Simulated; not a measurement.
# Co8W3: the cost of one run

Computed with an electronic-structure code (DFT PBE, scalar-relativistic, plane waves, PAW, unless a step's input says otherwise).

3 further runs of the same task are left out: 1 that didn't finish, 2 set aside as unsound or not needed. Runs told in other sessions of the task aren't counted.

### 1 The starting structure

Symmetry: P6_3/mmc, No. 194, hexagonal system. Conventional cell: a = 5.108 Å, b = 5.108 Å, c = 4.096 Å, α = 90.00°, β = 90.00°, γ = 120.00°. Around Co (site symmetry mm2) lie 8 Co at 2.48 to 2.62 Å and 4 W at 2.55 Å. W (site symmetry -6m2) has 12 Co at 2.55 Å in its first shell of neighbours.

Coordinates:

```
CELL_PARAMETERS angstrom
5.10835 0.00000 0.00000
-2.55417 4.42396 0.00000
0.00000 0.00000 4.09602
ATOMIC_POSITIONS crystal
Co 0.83788 0.67576 0.25000
Co 0.16212 0.83788 0.75000
Co 0.32424 0.16212 0.25000
Co 0.16212 0.32424 0.75000
Co 0.83788 0.16212 0.25000
Co 0.67576 0.83788 0.75000
W 0.33333 0.66667 0.25000
W 0.66667 0.33333 0.75000
```

It is the result of an earlier relaxation at this level (volume 11.57 Å³/atom; gap on the mesh: none (metal), site moments up to 0.4 μB).

Reference energy of this cell: -51527.2850 eV (8 atoms, 12×12×10 mesh, zero smearing).

### 2 Cell: 2 of 18 Co atoms taken out at random

From a supercell with 18 Co sites, 2 are emptied at random; the cell stays neutral and all atoms are shaken by 0.02 Å.

The cell holds 16 Co, 6 W: a = 6.548 Å, b = 6.548 Å, c = 6.548 Å, α = 85.01°, β = 85.01°, γ = 85.01°.

### 3 Relaxation without symmetry, coarse mesh

Cell and atoms move without symmetry, on a coarse mesh with loose thresholds.

input.yaml

```yaml
crystal:
  lattice:
    - [2.554173069, -4.4239575268, -4.0960212964]
    - [-5.108346138, 0.0, -4.0960212964]
    - [2.554173069, 4.4239575268, -4.0960212964]
  atoms:
    - { symbol: Co, position: [0.409870222, 0.2442969275, 0.0915752789], spin: 0.43 }
    - { symbol: Co, position: [0.7433146143, 0.5843538455, 0.4196846585], spin: 0.43 }
    - { symbol: Co, position: [0.9106784127, 0.5948359042, 0.7536940907], spin: 0.43 }
    - { symbol: Co, position: [0.579143969, 0.2530151684, 0.416984021], spin: 0.43 }
    - { symbol: Co, position: [0.2465522326, 0.9169694507, 0.0839398346], spin: 0.43 }
    - { symbol: Co, position: [0.5812657261, 0.422545061, 0.7482301602], spin: 0.43 }
    - { symbol: Co, position: [0.2494255154, 0.091104836, 0.4095732722], spin: 0.43 }
    - { symbol: Co, position: [0.9171039821, 0.7544599568, 0.0800065918], spin: 0.43 }
    - { symbol: Co, position: [0.252462706, 0.4233614895, 0.578254843], spin: 0.43 }
    - { symbol: Co, position: [0.917748489, 0.081926345, 0.2446950049], spin: 0.43 }
    - { symbol: Co, position: [0.7508693629, 0.0782600179, 0.9161605507], spin: 0.43 }
    - { symbol: Co, position: [0.4195681339, 0.7459113509, 0.5822416534], spin: 0.43 }
    - { symbol: Co, position: [0.0886349023, 0.4106960498, 0.2486916775], spin: 0.43 }
    - { symbol: Co, position: [0.0859362501, 0.2446691784, 0.9303423151], spin: 0.43 }
    - { symbol: Co, position: [0.751883829, 0.9151086215, 0.5900561414], spin: 0.43 }
    - { symbol: Co, position: [0.415711762, 0.5794765173, 0.2590665763], spin: 0.43 }
    - { symbol: W, position: [0.248041371, 0.5853572247, 0.9150838934], spin: -0.15 }
    - { symbol: W, position: [0.9231460359, 0.2428006438, 0.583178272], spin: -0.15 }
    - { symbol: W, position: [0.5814765092, 0.9185036503, 0.2506768065], spin: -0.15 }
    - { symbol: W, position: [0.4242127053, 0.0865011729, 0.7452415192], spin: -0.15 }
    - { symbol: W, position: [0.0812008187, 0.7507984005, 0.4177668979], spin: -0.15 }
    - { symbol: W, position: [0.7488892345, 0.4111483086, 0.0855584921], spin: -0.15 }
  symmetry: { detect: false }
basis:
  ecutwfc: 420
kpoints:
  mp_grid: { grid: [2, 2, 2], shift: [0.5, 0.5, 0.5] }
hamiltonian:
  xc: pbe
scf:
  occupations: { method: gaussian, width: 0.1 }
  lower_state_search: "off"
output:
  forces: true
  stress: true
  eigenvalues: true
  populations: true
magnetization:
  spin_polarized: true
relax:
  adjacent_minimum: "off"
  f_tol: 0.04
  max_steps: 50
  cell: { stress_tol: 0.3 }
```

The run is started by

```sh
$ dft run input.yaml --threads 4 --pin off --max-ram 9216MiB --backend cpu --events-out ev --progress --plain --runs-dir out
```

What time and memory should one allow on 4 threads of Intel Xeon 6975P-C (Granite Rapids), shared host?

About 2.4 min, with a peak of 1.6 GiB.
